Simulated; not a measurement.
# AlH5N2O: molecular dynamics, part 2 of 2

Aim: follow the molecule's vibrations and see whether its bonds hold. The start is relaxed first. Runs: 250 steps of 0.5 fs under a Nosé-Hoover thermostat at 1000 K; 40 steps of 4 fs at constant energy, with velocities drawn for 300 K.

RKS PBE-D4/6-31G. Earlier steps stand in the parts before.

## Step 8: Run 2

40 steps of 4 fs at constant energy, with velocities drawn for 300 K, from the relaxed start.

input.yaml

```yaml
crystal:
  periodic: [false, false, false]
  atoms:
    - { symbol: Al, position_ang: [-0.067229, -0.054492, -0.075437] }
    - { symbol: O, position_ang: [-0.020447, -0.097092, 1.663327] }
    - { symbol: H, position_ang: [-0.653937, 0.066304, 2.377952] }
    - { symbol: "N", position_ang: [1.521237, 0.095228, -0.901558] }
    - { symbol: H, position_ang: [1.677458, -0.036875, -1.897527] }
    - { symbol: H, position_ang: [2.384276, 0.287312, -0.398267] }
    - { symbol: "N", position_ang: [-1.596048, -0.158634, -1.026283] }
    - { symbol: H, position_ang: [-2.496217, -0.441349, -0.646034] }
    - { symbol: H, position_ang: [-1.658593, 0.058196, -2.019074] }
basis:
  gaussian: { orbitals: "6-31G" }
hamiltonian:
  xc: pbe
  dispersion: d4
md:
  timestep: 4.0
  n_steps: 40
  ensemble: nve
  temperature: 300.0
  initial_velocities: maxwell_boltzmann
  seed: 137780
```

Run with:

```bash
$ dft run input.yaml --threads 1 --pin off --max-ram 2048MiB --backend cpu --events-out ev --progress --plain --runs-dir out
```

Output (excerpt; [...] marks lines left out):

```text
Warning: RAYON_NUM_THREADS=1 ignored (pool sized by the plan → 1); use --threads N
[...]
Functional definition: PBE
[...]
698 factors; integrals over basis functions are off by at most 1.7e-4 eV
[...]
mean field -11696.59117422 eV, -429.8417974182 hartree, gradient 1.7e-5 eV, S^2 0.000000; 0 other end points of the search recorded, 0 dependent functions left out
[...]
reference -11696.59121772 eV, -429.8417990168 hartree; 20, 20 occupied and 30, 30 virtual orbitals, 698 factors
md step     0: t =     0.00 fs  T =   300.0 K  F+E_penalty+E_count = -11696.72871588 eV  E_kin = 0.271446 eV  conserved = -11696.45726988 eV  (24 SCF iters)
[...]
WARN: mean field -11602.60201121 eV, -426.3877593859 hartree, gradient 1.9e-10 eV, S^2 0.000000; 21 other end points of the search recorded, 0 dependent functions left out; starts or descents were cut at the limit of passes or no minimum was shown, so a lower state may exist
[...]
md step    10: t =    40.00 fs  T = 18930319.5 K  F+E_penalty+E_count = -11654.96053955 eV  E_kin = 17128.531532 eV  conserved = 5473.57099222 eV  (500 SCF iters)
[...]
WARN: mean field -11653.60022761 eV, -428.2619092708 hartree, gradient 2.1e-6 eV, S^2 0.000000; 0 other end points of the search recorded, 0 dependent functions left out; starts or descents were cut at the limit of passes or no minimum was shown, so a lower state may exist
[...]
WARN: mean field -11653.42809957 eV, -428.2555836817 hartree, gradient 3.0e-6 eV, S^2 0.000000; 0 other end points of the search recorded, 0 dependent functions left out; starts or descents were cut at the limit of passes or no minimum was shown, so a lower state may exist
[...]
WARN: mean field -11653.28862995 eV, -428.2504582678 hartree, gradient 2.6e-6 eV, S^2 0.000000; 0 other end points of the search recorded, 0 dependent functions left out; starts or descents were cut at the limit of passes or no minimum was shown, so a lower state may exist
WARN: mean field -11653.17349714 eV, -428.2462272153 hartree, gradient 4.0e-6 eV, S^2 0.000000; 0 other end points of the search recorded, 0 dependent functions left out; starts or descents were cut at the limit of passes or no minimum was shown, so a lower state may exist
WARN: mean field -11653.07699563 eV, -428.2426808500 hartree, gradient 2.2e-6 eV, S^2 0.000000; 0 other end points of the search recorded, 0 dependent functions left out; starts or descents were cut at the limit of passes or no minimum was shown, so a lower state may exist
[...]
WARN: mean field -11652.99514705 eV, -428.2396729701 hartree, gradient 2.8e-6 eV, S^2 0.000000; 0 other end points of the search recorded, 0 dependent functions left out; starts or descents were cut at the limit of passes or no minimum was shown, so a lower state may exist
[...]
WARN: mean field -11652.92512981 eV, -428.2370998840 hartree, gradient 2.3e-10 eV, S^2 0.000000; 0 other end points of the search recorded, 0 dependent functions left out; starts or descents were cut at the limit of passes or no minimum was shown, so a lower state may exist
md step    20: t =    80.00 fs  T = 18928067.5 K  F+E_penalty+E_count = -11652.93982823 eV  E_kin = 17126.493904 eV  conserved = 5473.55407553 eV  (671 SCF iters)
[...]
md step    30: t =   120.00 fs  T = 18927679.4 K  F+E_penalty+E_count = -11652.58906956 eV  E_kin = 17126.142712 eV  conserved = 5473.55364217 eV  (282 SCF iters)
[...]
md step    39: t =   156.00 fs  T = 18927626.7 K  F+E_penalty+E_count = -11652.54142136 eV  E_kin = 17126.095032 eV  conserved = 5473.55361039 eV  (283 SCF iters)
[...]
md step    40: t =   160.00 fs  T = 18927632.3 K  F+E_penalty+E_count = -11652.54651210 eV  E_kin = 17126.100128 eV  conserved = 5473.55361624 eV  (1653 SCF iters)
Total energy: -11652.54663234 eV, -428.2231903586 hartree
Atom 0 at     4.005523     2.051452    -7.349892 Å, force     0.350592     0.229514    -0.097565 eV/Å
Atom 1 at     7.062384    -9.015782     6.481267 Å, force    -0.000856     0.002156    -0.002815 eV/Å
Atom 2 at   -84.389461   100.520095   195.059630 Å, force     0.000000    -0.000000    -0.000001 eV/Å
Atom 3 at  -173.090213   -73.301708     1.772251 Å, force     0.000004     0.000002    -0.000001 eV/Å
Atom 4 at  2281.984700   942.141564  -124.672049 Å, force    -0.000000     0.000000     0.000000 eV/Å
Atom 5 at   156.343935    85.229220    84.766855 Å, force    -0.000001    -0.000000    -0.000001 eV/Å
Atom 6 at     7.767041     4.551400    -8.438834 Å, force    -0.349740    -0.231670     0.100375 eV/Å
Atom 7 at  -271.363716  -118.375601   134.003428 Å, force    -0.000000    -0.000000     0.000000 eV/Å
Atom 8 at    -8.494646    30.067072  -107.644268 Å, force     0.000001    -0.000002     0.000007 eV/Å
Dipole moment:   -40.899337   -19.046687    -8.277803 e Å
```

Wall time 21 min (1 thread of Arm Neoverse V1, shared host); peak memory 0.1 GiB.

## Step 9: What the atoms did

One step in 2; energies are changes from step 0:

```csv
time (fs),T (K),potential energy change (meV/atom),total energy change (meV/atom)
0.0,300,0.0,0.00
8.0,68542,1454.7,8315.40
16.0,5162739,10445.3,529453.92
24.0,18937267,3899.1,1907737.55
32.0,18932627,4412.0,1907784.01
40.0,18930319,4640.9,1907780.92
48.0,18929383,4733.7,1907779.58
56.0,18928829,4789.1,1907779.31
64.0,18928478,4824.3,1907779.15
72.0,18928239,4848.2,1907779.07
80.0,18928068,4865.4,1907779.04
88.0,18927941,4878.2,1907779.02
96.0,18927846,4887.7,1907779.01
104.0,18927774,4894.9,1907779.00
112.0,18927719,4900.4,1907778.99
120.0,18927679,4904.4,1907778.99
128.0,18927651,4907.3,1907778.99
136.0,18927633,4909.1,1907778.99
144.0,18927624,4910.0,1907778.99
152.0,18927623,4910.0,1907778.99
160.0,18927632,4909.1,1907778.99
```

time (fs), T (K) and a bar:
```
      0.0        300 
      8.0      68542 
     12.0     360415 #
     20.0   18932139 ##############################
     28.0   18934985 ##############################
     36.0   18931156 ##############################
     40.0   18930319 ##############################
     48.0   18929383 ##############################
     56.0   18928829 ##############################
     64.0   18928478 ##############################
     68.0   18928348 ##############################
     76.0   18928146 ##############################
     84.0   18928000 ##############################
     92.0   18927890 ##############################
     96.0   18927846 ##############################
    104.0   18927774 ##############################
    112.0   18927719 ##############################
    120.0   18927679 ##############################
    124.0   18927664 ##############################
    132.0   18927641 ##############################
    140.0   18927627 ##############################
    148.0   18927622 ##############################
    152.0   18927623 ##############################
    160.0   18927632 ##############################
```

Bonds that form or break, judged by distance (formed within 1.15 times the sum of covalent radii and held on average over 12 fs, broken when stretched by half; pairs already stretched at the start don't count as bonds):

```csv
time (fs),bond,event
12.0,N7–H8,breaks
12.0,N7–H9,breaks
16.0,O2–H3,breaks
16.0,N4–H6,breaks
20.0,Al1–N4,breaks
20.0,N4–H5,breaks
36.0,Al1–O2,breaks
44.0,Al1–N7,breaks
```

Reading of run 2. The temperature runs away to 18937267 K: the integration has become unstable, and nothing after that is physical.

## Step 10: What came out

The summary covers parts 1 to 2.

```
                                     quantity                                         value
                      relaxation of the start                      10 moves, 1.054 eV lower
                                run 1: length                           250 steps of 0.5 fs
      run 1: temperature, first and last step                                1000 and 496 K
              run 1: temperature, second half               mean 1174 K, from 416 to 2764 K
         run 1: potential energy, second half      +113 meV/atom from this run's first step
run 1: largest change of the conserved energy                                 2.06 meV/atom
                run 1: bonds formed or broken                                             0
                                run 2: length                              40 steps of 4 fs
      run 2: temperature, first and last step                            300 and 18927632 K
              run 2: temperature, second half  mean 18927739 K, from 18927622 to 18928068 K
         run 2: potential energy, second half     +4898 meV/atom from this run's first step
    run 2: largest change of the total energy                           1907784.22 meV/atom
                run 2: bonds formed or broken                                             8
```

What this shows: Mean temperatures of the second halves: 1174 K, none that means anything (unstable run). Bonds changed in run 2 (an artefact of the unstable or too long step). 160 fs on 9 atoms is far too short and small for converged averages. The nuclei move classically, without zero-point motion, which matters most for hydrogen. The basis is very small, so the numbers are rough.
